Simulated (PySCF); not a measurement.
# C₃H₇FGe: core binding energies at several levels of theory

Aim: compute the core binding energies of C₃H₇FGe (`C=[C](C)[GeH2][F]`) at several levels, and see how far they spread and what each costs.

Programs: PySCF 2.14.0, with density-fitted response routines of our own. Each step states its level of theory. These are calculated values for one molecule in the gas phase, unless marked as measured. Atoms count from 0, in the outputs and in this text.

### 1 The molecule as given

12 atoms, charge 0, multiplicity 1; geometry from: GFN2-xTB. The atoms were then displaced at random by about 0.01 Å, so the start is not that level's minimum.

Bonds of the start (Å): C0–C1 1.30, C1–C2 1.50, C1–Ge3 2.00, Ge3–F4 1.76, C0–H5 1.11, C0–H6 1.09, C2–H7 1.09, C2–H8 1.07, C2–H9 1.11, Ge3–H10 1.47, Ge3–H11 1.52.

### 2 Geometry optimisation at PBE0-D3(BJ)/def2-SVP

What the job is given:

```
{"job": {"xc": "PBE0", "basis": "def2-SVP", "d3": "d3bj", "grid": 1, "shake": 0.01, "kind": "geom"}, "charge": 0, "multiplicity": 1}
C     -0.465450     1.529170    -0.381770
C     -0.259860     0.291550    -0.048000
C     -1.334740    -0.758080    -0.014170
Ge     1.600840    -0.300190     0.398920
F      2.004650    -1.458930    -0.862980
H     -1.476170     1.907700    -0.657610
H      0.313160     2.288440    -0.406620
H     -1.029970    -1.563940    -0.685260
H     -2.285500    -0.351290    -0.278840
H     -1.391850    -1.176190     1.009770
H      2.641350     0.736190     0.284880
H      1.723240    -1.172710     1.632660
```

Run with:

```console
$ OMP_NUM_THREADS=1 python probes_run.py task.json out
```

This one command runs all jobs of the session in turn.

Log:

```text
step   0  E = -2294.45534445  max force = 0.052307
step   1  E = -2294.46078692  max force = 0.012678
step   2  E = -2294.46268400  max force = 0.004099
step   3  E = -2294.46285977  max force = 0.001383
step   4  E = -2294.46292102  max force = 0.001520
step   5  E = -2294.46296460  max force = 0.001276
step   6  E = -2294.46299304  max force = 0.000925
step   7  E = -2294.46300550  max force = 0.000634
step   8  E = -2294.46299803  max force = 0.000858
step   9  E = -2294.46299877  max force = 0.000485
step  10  E = -2294.46301096  max force = 0.000206
optimisation converged
```

Run time: 67 s. Hardware: 1 thread of Arm Neoverse V1, shared host; peak memory 0.51 GiB.

Step by step:

| step | energy from step 0 (eV) | largest force component (eV/Å) |
| --- | --- | --- |
| 0 | 0.0000 | 2.6897 |
| 1 | -0.1481 | 0.6519 |
| 2 | -0.1997 | 0.2108 |
| 3 | -0.2045 | 0.0711 |
| 4 | -0.2062 | 0.0782 |
| 5 | -0.2074 | 0.0656 |
| 6 | -0.2081 | 0.0476 |
| 7 | -0.2085 | 0.0326 |
| 8 | -0.2083 | 0.0441 |
| 9 | -0.2083 | 0.0249 |
| 10 | -0.2086 | 0.0106 |

Close pairs (by a distance rule), those that changed most:

| bond | before (Å) | after (Å) | change (Å) |
| --- | --- | --- | --- |
| C1–Ge3 | 2.003 | 1.937 | -0.066 |
| Ge3–H10 | 1.473 | 1.537 | +0.064 |
| C0–C1 | 1.298 | 1.339 | +0.041 |
| C2–H8 | 1.067 | 1.101 | +0.033 |
| Ge3–H11 | 1.516 | 1.540 | +0.024 |
| C0–H5 | 1.114 | 1.097 | -0.017 |
| C2–H7 | 1.092 | 1.102 | +0.010 |
| Ge3–F4 | 1.760 | 1.752 | -0.008 |

The next job starts from the end point, and lists it.

| at the end point | value |
| --- | --- |
| point group (found at 0.08 Å tolerance) | C1 |
| rotational constants (GHz, main isotopes) | 5.203, 2.222, 1.813 |
| dipole moment (D) | 2.31 |

### 3 Core holes by ΔSCF: SCAN, X2C

What the job is given:

```
{"job": {"kind": "xps"}, "charge": 0, "multiplicity": 1}
C     -0.347315     1.599975    -0.145732
C     -0.207597     0.278080     0.013886
C     -1.355523    -0.663935     0.213846
Ge     1.578725    -0.468900    -0.024966
F      1.585976    -1.701848    -1.269255
H     -1.334983     2.077148    -0.119252
H      0.508318     2.262440    -0.312050
H     -1.382701    -1.415715    -0.592027
H     -2.320371    -0.134380     0.227982
H     -1.254254    -1.223865     1.158634
H      2.623676     0.583336    -0.428675
H      1.947994    -1.219240     1.267748
```

Method: delta-SCF UKS SCAN, pcX-2 on the ionised atom, pcseg-1 elsewhere, spin-free X2C.

Log:

```text
ground state, core basis on atom 0 (C), 149 functions
  cycle   1  E = -2312.26064909  |g| = 6.68e-01
  cycle   2  E = -2312.02552346  |g| = 1.32e+00
  cycle   3  E = -2312.34783033  |g| = 1.79e-01
  cycle   4  E = -2312.35453685  |g| = 4.89e-02
  cycle   5  E = -2312.35510521  |g| = 1.31e-02
  cycle   6  E = -2312.35515936  |g| = 4.60e-03
  cycle   7  E = -2312.35516248  |g| = 1.96e-03
  cycle   8  E = -2312.35516459  |g| = 9.59e-04
  cycle   9  E = -2312.35516303  |g| = 9.18e-05
  E(ground) = -2312.48823445 Eh
hole in C 1s of atom 0
  cycle   1  E = -2301.09563976  |g| = 1.51e+00
  cycle   2  E = -2299.99237040  |g| = 2.00e+00
  cycle   3  E = -2301.56303191  |g| = 5.07e-01
  cycle   4  E = -2301.60351841  |g| = 4.58e-01
  cycle   5  E = -2301.67530746  |g| = 1.16e-01
  cycle   6  E = -2301.68073380  |g| = 2.84e-02
  cycle   7  E = -2301.68108822  |g| = 1.22e-02
  cycle   8  E = -2301.68117006  |g| = 5.76e-03
  cycle   9  E = -2301.68119315  |g| = 2.92e-03
  cycle  10  E = -2301.68120660  |g| = 1.37e-03
  cycle  11  E = -2301.68121075  |g| = 3.91e-04
  E(ion) = -2301.81382482 Eh   <S^2> = 0.7863   hole on atom = 1.000   binding energy = 290.465 eV
ground state, core basis on atom 1 (C), 149 functions
  cycle   1  E = -2312.35723793  |g| = 6.18e-02
  cycle   2  E = -2312.35655785  |g| = 5.74e-02
  cycle   3  E = -2312.35695952  |g| = 4.21e-02
  cycle   4  E = -2312.35743871  |g| = 6.02e-03
  cycle   5  E = -2312.35744840  |g| = 1.18e-03
  cycle   6  E = -2312.35744660  |g| = 3.99e-04
  E(ground) = -2312.49059257 Eh
hole in C 1s of atom 1
  cycle   1  E = -2301.08602736  |g| = 1.52e+00
  cycle   2  E = -2299.97783625  |g| = 2.09e+00
  cycle   3  E = -2301.53941506  |g| = 5.52e-01
  cycle   4  E = -2301.61780511  |g| = 3.53e-01
  cycle   5  E = -2301.67403430  |g| = 9.64e-02
  cycle   6  E = -2301.67704753  |g| = 4.25e-02
  cycle   7  E = -2301.67783702  |g| = 1.30e-02
  cycle   8  E = -2301.67801628  |g| = 6.45e-03
  cycle   9  E = -2301.67809446  |g| = 4.87e-03
  cycle  10  E = -2301.67817467  |g| = 3.64e-03
  cycle  11  E = -2301.67822699  |g| = 1.43e-03
  cycle  12  E = -2301.67823598  |g| = 4.67e-04
  E(ion) = -2301.81050578 Eh   <S^2> = 0.8342   hole on atom = 1.000   binding energy = 290.620 eV
ground state, core basis on atom 2 (C), 149 functions
  cycle   1  E = -2312.35337273  |g| = 5.73e-02
  cycle   2  E = -2312.35328234  |g| = 2.46e-02
  cycle   3  E = -2312.35315771  |g| = 3.20e-02
  cycle   4  E = -2312.35342285  |g| = 7.33e-03
  cycle   5  E = -2312.35343747  |g| = 3.14e-04
  E(ground) = -2312.48634613 Eh
hole in C 1s of atom 2
  cycle   1  E = -2301.09860588  |g| = 1.50e+00
  cycle   2  E = -2300.42292438  |g| = 1.80e+00
  cycle   3  E = -2301.55932784  |g| = 4.48e-01
  cycle   4  E = -2301.57763577  |g| = 3.81e-01
  cycle   5  E = -2301.65837888  |g| = 5.05e-02
  cycle   6  E = -2301.65928148  |g| = 2.04e-02
  cycle   7  E = -2301.65948230  |g| = 1.02e-02
  cycle   8  E = -2301.65952877  |g| = 5.69e-03
  cycle   9  E = -2301.65954138  |g| = 1.77e-03
  cycle  10  E = -2301.65954692  |g| = 1.08e-03
  cycle  11  E = -2301.65954962  |g| = 7.09e-04
  cycle  12  E = -2301.65955523  |g| = 5.47e-04
  cycle  13  E = -2301.65955472  |g| = 3.47e-04
  E(ion) = -2301.79152247 Eh   <S^2> = 0.7693   hole on atom = 1.000   binding energy = 291.021 eV
ground state, core basis on atom 4 (F), 149 functions
  cycle   1  E = -2312.39854272  |g| = 1.23e-01
  cycle   2  E = -2312.39763743  |g| = 9.36e-02
  cycle   3  E = -2312.39804030  |g| = 7.78e-02
  cycle   4  E = -2312.39889085  |g| = 5.79e-03
  cycle   5  E = -2312.39889448  |g| = 8.44e-04
  cycle   6  E = -2312.39889841  |g| = 2.53e-04
  E(ground) = -2312.53418530 Eh
hole in F 1s of atom 4
  cycle   1  E = -2286.09073220  |g| = 2.59e+00
  cycle   2  E = -2285.84662542  |g| = 2.20e+00
  cycle   3  E = -2286.86462739  |g| = 4.99e-01
  cycle   4  E = -2286.86510500  |g| = 4.43e-01
  cycle   5  E = -2286.99740827  |g| = 7.77e-02
  cycle   6  E = -2286.99929219  |g| = 6.40e-02
  cycle   7  E = -2287.00146588  |g| = 7.53e-03
  cycle   8  E = -2287.00150110  |g| = 3.09e-03
  cycle   9  E = -2287.00150740  |g| = 7.21e-04
  cycle  10  E = -2287.00150894  |g| = 2.77e-04
  E(ion) = -2287.14408562 Eh   <S^2> = 0.7570   hole on atom = 1.000   binding energy = 690.900 eV
```

Run time: 26 s. Hardware: 1 thread of Arm Neoverse V1, shared host; peak memory 0.52 GiB.

The holes in one table. −ε is the ground-state orbital energy:

| hole | stands for | environment | ΔSCF (eV) | −ε (eV) | ⟨S²⟩ |
| --- | --- | --- | --- | --- | --- |
| C1s on C0 | C0 | terminal =CH2 carbon | 290.47 | 274.0 | 0.786 |
| C1s on C1 | C1 | fully substituted alkene carbon | 290.62 | 274.4 | 0.834 |
| C1s on C2 | C2 | allylic methyl carbon | 291.02 | 273.9 | 0.769 |
| F1s on F4 | F4 | fluorine bonded to Ge | 690.90 | 665.5 | 0.757 |

### 4 Core holes by ΔSCF: B3LYP, X2C

Settings changed since step 3:

```diff
@@ -1,2 +1,2 @@
-{"job": {"kind": "xps"}, "charge": 0, "multiplicity": 1}
+{"job": {"kind": "xps", "xc": "B3LYP"}, "charge": 0, "multiplicity": 1}
 C     -0.347315     1.599975    -0.145732
```

With the program's defaults for keys left out, this is: delta-SCF UKS B3LYP, pcX-2 on the ionised atom, pcseg-1 elsewhere, spin-free X2C.

Log:

```text
ground state, core basis on atom 0 (C), 149 functions
  cycle   1  E = -2312.44849442  |g| = 6.34e-01
  cycle   2  E = -2312.29533422  |g| = 1.14e+00
  cycle   3  E = -2312.52880014  |g| = 1.13e-01
  cycle   4  E = -2312.53145442  |g| = 3.89e-02
  cycle   5  E = -2312.53181902  |g| = 6.69e-03
  cycle   6  E = -2312.53183042  |g| = 2.99e-03
  cycle   7  E = -2312.53183001  |g| = 8.33e-04
  cycle   8  E = -2312.53183114  |g| = 2.70e-04
  E(ground) = -2312.53600340 Eh
hole in C 1s of atom 0
  cycle   1  E = -2301.27524640  |g| = 1.51e+00
  cycle   2  E = -2300.60766806  |g| = 1.82e+00
  cycle   3  E = -2301.80664521  |g| = 3.14e-01
  cycle   4  E = -2301.84067418  |g| = 1.58e-01
  cycle   5  E = -2301.85093786  |g| = 4.53e-02
  cycle   6  E = -2301.85171715  |g| = 1.47e-02
  cycle   7  E = -2301.85181589  |g| = 4.04e-03
  cycle   8  E = -2301.85183019  |g| = 2.73e-03
  cycle   9  E = -2301.85183692  |g| = 1.06e-03
  cycle  10  E = -2301.85184438  |g| = 5.62e-04
  cycle  11  E = -2301.85184179  |g| = 1.34e-04
  E(ion) = -2301.85606896 Eh   <S^2> = 0.7695   hole on atom = 1.000   binding energy = 290.616 eV
ground state, core basis on atom 1 (C), 149 functions
  cycle   1  E = -2312.53346930  |g| = 4.38e-02
  cycle   2  E = -2312.53326364  |g| = 3.41e-02
  cycle   3  E = -2312.53339802  |g| = 2.53e-02
  cycle   4  E = -2312.53355886  |g| = 3.04e-03
  cycle   5  E = -2312.53356006  |g| = 1.99e-04
  E(ground) = -2312.53776482 Eh
hole in C 1s of atom 1
  cycle   1  E = -2301.26815158  |g| = 1.53e+00
  cycle   2  E = -2300.34811136  |g| = 2.01e+00
  cycle   3  E = -2301.76471048  |g| = 4.38e-01
  cycle   4  E = -2301.81983160  |g| = 2.51e-01
  cycle   5  E = -2301.84936218  |g| = 4.96e-02
  cycle   6  E = -2301.85032384  |g| = 1.91e-02
  cycle   7  E = -2301.85048830  |g| = 5.33e-03
  cycle   8  E = -2301.85053103  |g| = 3.07e-03
  cycle   9  E = -2301.85055751  |g| = 1.74e-03
  cycle  10  E = -2301.85056836  |g| = 6.01e-04
  cycle  11  E = -2301.85056827  |g| = 1.13e-04
  E(ion) = -2301.85485335 Eh   <S^2> = 0.7798   hole on atom = 1.000   binding energy = 290.697 eV
ground state, core basis on atom 2 (C), 149 functions
  cycle   1  E = -2312.52999709  |g| = 4.46e-02
  cycle   2  E = -2312.52991108  |g| = 2.73e-02
  cycle   3  E = -2312.52997761  |g| = 2.08e-02
  cycle   4  E = -2312.53007773  |g| = 5.73e-03
  cycle   5  E = -2312.53008488  |g| = 3.11e-04
  E(ground) = -2312.53428129 Eh
hole in C 1s of atom 2
  cycle   1  E = -2301.27863999  |g| = 1.51e+00
  cycle   2  E = -2300.77000160  |g| = 1.71e+00
  cycle   3  E = -2301.77694671  |g| = 3.39e-01
  cycle   4  E = -2301.79484900  |g| = 2.64e-01
  cycle   5  E = -2301.83079661  |g| = 2.84e-02
  cycle   6  E = -2301.83112751  |g| = 1.08e-02
  cycle   7  E = -2301.83119107  |g| = 2.87e-03
  cycle   8  E = -2301.83119577  |g| = 1.87e-03
  cycle   9  E = -2301.83119810  |g| = 6.60e-04
  cycle  10  E = -2301.83119743  |g| = 2.13e-04
  E(ion) = -2301.83540994 Eh   <S^2> = 0.7598   hole on atom = 1.000   binding energy = 291.131 eV
ground state, core basis on atom 4 (F), 149 functions
  cycle   1  E = -2312.58171498  |g| = 8.40e-02
  cycle   2  E = -2312.58143868  |g| = 5.58e-02
  cycle   3  E = -2312.58160472  |g| = 4.49e-02
  cycle   4  E = -2312.58189189  |g| = 2.54e-03
  cycle   5  E = -2312.58189260  |g| = 7.23e-04
  cycle   6  E = -2312.58189443  |g| = 2.26e-04
  E(ground) = -2312.58598176 Eh
hole in F 1s of atom 4
  cycle   1  E = -2286.28444919  |g| = 2.60e+00
  cycle   2  E = -2286.27236224  |g| = 2.13e+00
  cycle   3  E = -2287.16187319  |g| = 3.13e-01
  cycle   4  E = -2287.16488264  |g| = 2.45e-01
  cycle   5  E = -2287.20162116  |g| = 3.33e-02
  cycle   6  E = -2287.20198590  |g| = 2.14e-02
  cycle   7  E = -2287.20222848  |g| = 2.46e-03
  cycle   8  E = -2287.20223134  |g| = 4.51e-04
  E(ion) = -2287.20609103 Eh   <S^2> = 0.7547   hole on atom = 1.000   binding energy = 690.622 eV
```

It took 33 s on 1 thread of Arm Neoverse V1, shared host; peak memory 0.6 GiB.

The holes in one table. −ε is the ground-state orbital energy:

| hole | stands for | environment | ΔSCF (eV) | −ε (eV) | ⟨S²⟩ |
| --- | --- | --- | --- | --- | --- |
| C1s on C0 | C0 | terminal =CH2 carbon | 290.62 | 277.4 | 0.770 |
| C1s on C1 | C1 | fully substituted alkene carbon | 290.70 | 277.6 | 0.780 |
| C1s on C2 | C2 | allylic methyl carbon | 291.13 | 277.3 | 0.760 |
| F1s on F4 | F4 | fluorine bonded to Ge | 690.62 | 670.9 | 0.755 |

### 5 Core-electron binding energies: PBE0, X2C

Settings changed since step 4:

```diff
@@ -1,2 +1,2 @@
-{"job": {"kind": "xps", "xc": "B3LYP"}, "charge": 0, "multiplicity": 1}
+{"job": {"kind": "xps", "xc": "PBE0"}, "charge": 0, "multiplicity": 1}
 C     -0.347315     1.599975    -0.145732
```

Level: delta-SCF UKS PBE0, pcX-2 on the ionised atom, pcseg-1 elsewhere, spin-free X2C.

Log:

```text
ground state, core basis on atom 0 (C), 149 functions
  cycle   1  E = -2311.89397965  |g| = 5.83e-01
  cycle   2  E = -2311.79616670  |g| = 9.67e-01
  cycle   3  E = -2311.96216175  |g| = 8.68e-02
  cycle   4  E = -2311.96367163  |g| = 3.23e-02
  cycle   5  E = -2311.96393103  |g| = 5.20e-03
  cycle   6  E = -2311.96393534  |g| = 2.51e-03
  cycle   7  E = -2311.96393793  |g| = 5.91e-04
  cycle   8  E = -2311.96393819  |g| = 1.97e-04
  E(ground) = -2311.96733009 Eh
hole in C 1s of atom 0
  cycle   1  E = -2300.72768817  |g| = 1.51e+00
  cycle   2  E = -2300.21183290  |g| = 1.70e+00
  cycle   3  E = -2301.26083137  |g| = 3.05e-01
  cycle   4  E = -2301.29480723  |g| = 1.40e-01
  cycle   5  E = -2301.30344037  |g| = 3.48e-02
  cycle   6  E = -2301.30400182  |g| = 1.13e-02
  cycle   7  E = -2301.30407516  |g| = 4.35e-03
  cycle   8  E = -2301.30410704  |g| = 2.99e-03
  cycle   9  E = -2301.30411921  |g| = 1.38e-03
  cycle  10  E = -2301.30412595  |g| = 6.42e-04
  cycle  11  E = -2301.30412581  |g| = 1.49e-04
  E(ion) = -2301.30755964 Eh   <S^2> = 0.7783   hole on atom = 1.000   binding energy = 290.067 eV
ground state, core basis on atom 1 (C), 149 functions
  cycle   1  E = -2311.96652768  |g| = 6.00e-02
  cycle   2  E = -2311.96632101  |g| = 3.51e-02
  cycle   3  E = -2311.96633663  |g| = 3.42e-02
  cycle   4  E = -2311.96663698  |g| = 1.17e-03
  cycle   5  E = -2311.96663583  |g| = 1.69e-04
  E(ground) = -2311.97010097 Eh
hole in C 1s of atom 1
  cycle   1  E = -2300.71868166  |g| = 1.53e+00
  cycle   2  E = -2299.96679763  |g| = 1.89e+00
  cycle   3  E = -2301.22315963  |g| = 4.15e-01
  cycle   4  E = -2301.27820818  |g| = 2.14e-01
  cycle   5  E = -2301.29994488  |g| = 4.13e-02
  cycle   6  E = -2301.30070679  |g| = 1.50e-02
  cycle   7  E = -2301.30084078  |g| = 6.05e-03
  cycle   8  E = -2301.30092629  |g| = 3.78e-03
  cycle   9  E = -2301.30098035  |g| = 2.25e-03
  cycle  10  E = -2301.30100168  |g| = 7.55e-04
  cycle  11  E = -2301.30100060  |g| = 1.31e-04
  E(ion) = -2301.30453433 Eh   <S^2> = 0.7959   hole on atom = 1.000   binding energy = 290.225 eV
ground state, core basis on atom 2 (C), 149 functions
  cycle   1  E = -2311.96222317  |g| = 6.04e-02
  cycle   2  E = -2311.96213036  |g| = 2.83e-02
  cycle   3  E = -2311.96214438  |g| = 2.67e-02
  cycle   4  E = -2311.96231980  |g| = 5.15e-03
  cycle   5  E = -2311.96232691  |g| = 2.49e-04
  E(ground) = -2311.96574599 Eh
hole in C 1s of atom 2
  cycle   1  E = -2300.73275897  |g| = 1.51e+00
  cycle   2  E = -2300.36580174  |g| = 1.59e+00
  cycle   3  E = -2301.23721427  |g| = 3.17e-01
  cycle   4  E = -2301.25854169  |g| = 2.23e-01
  cycle   5  E = -2301.28400227  |g| = 2.43e-02
  cycle   6  E = -2301.28425976  |g| = 8.75e-03
  cycle   7  E = -2301.28430279  |g| = 2.66e-03
  cycle   8  E = -2301.28430685  |g| = 1.74e-03
  cycle   9  E = -2301.28430948  |g| = 7.02e-04
  cycle  10  E = -2301.28430761  |g| = 2.12e-04
  E(ion) = -2301.28775564 Eh   <S^2> = 0.7628   hole on atom = 1.000   binding energy = 290.563 eV
ground state, core basis on atom 4 (F), 149 functions
  cycle   1  E = -2312.01414594  |g| = 1.11e-01
  cycle   2  E = -2312.01394737  |g| = 5.10e-02
  cycle   3  E = -2312.01392777  |g| = 5.31e-02
  cycle   4  E = -2312.01433840  |g| = 3.25e-03
  cycle   5  E = -2312.01434041  |g| = 8.27e-04
  cycle   6  E = -2312.01434200  |g| = 2.39e-04
  E(ground) = -2312.01766818 Eh
hole in F 1s of atom 4
  cycle   1  E = -2285.73648204  |g| = 2.60e+00
  cycle   2  E = -2285.84470814  |g| = 2.01e+00
  cycle   3  E = -2286.63222110  |g| = 2.62e-01
  cycle   4  E = -2286.63802432  |g| = 1.82e-01
  cycle   5  E = -2286.65760502  |g| = 2.61e-02
  cycle   6  E = -2286.65785294  |g| = 1.48e-02
  cycle   7  E = -2286.65796893  |g| = 1.72e-03
  cycle   8  E = -2286.65797000  |g| = 3.99e-04
  E(ion) = -2286.66109365 Eh   <S^2> = 0.7553   hole on atom = 1.000   binding energy = 689.988 eV
```

It took 32 s on 1 thread of Arm Neoverse V1, shared host; peak memory 0.59 GiB.

Binding energies by hole, beside the orbital energy of the ground state; the difference holds orbital relaxation and, for a density functional, its self-interaction error:

| hole | stands for | environment | ΔSCF (eV) | −ε (eV) | ⟨S²⟩ |
| --- | --- | --- | --- | --- | --- |
| C1s on C0 | C0 | terminal =CH2 carbon | 290.07 | 278.8 | 0.778 |
| C1s on C1 | C1 | fully substituted alkene carbon | 290.22 | 279.1 | 0.796 |
| C1s on C2 | C2 | allylic methyl carbon | 290.56 | 278.6 | 0.763 |
| F1s on F4 | F4 | fluorine bonded to Ge | 689.99 | 673.3 | 0.755 |

(Part 1 of 3 ends here.)
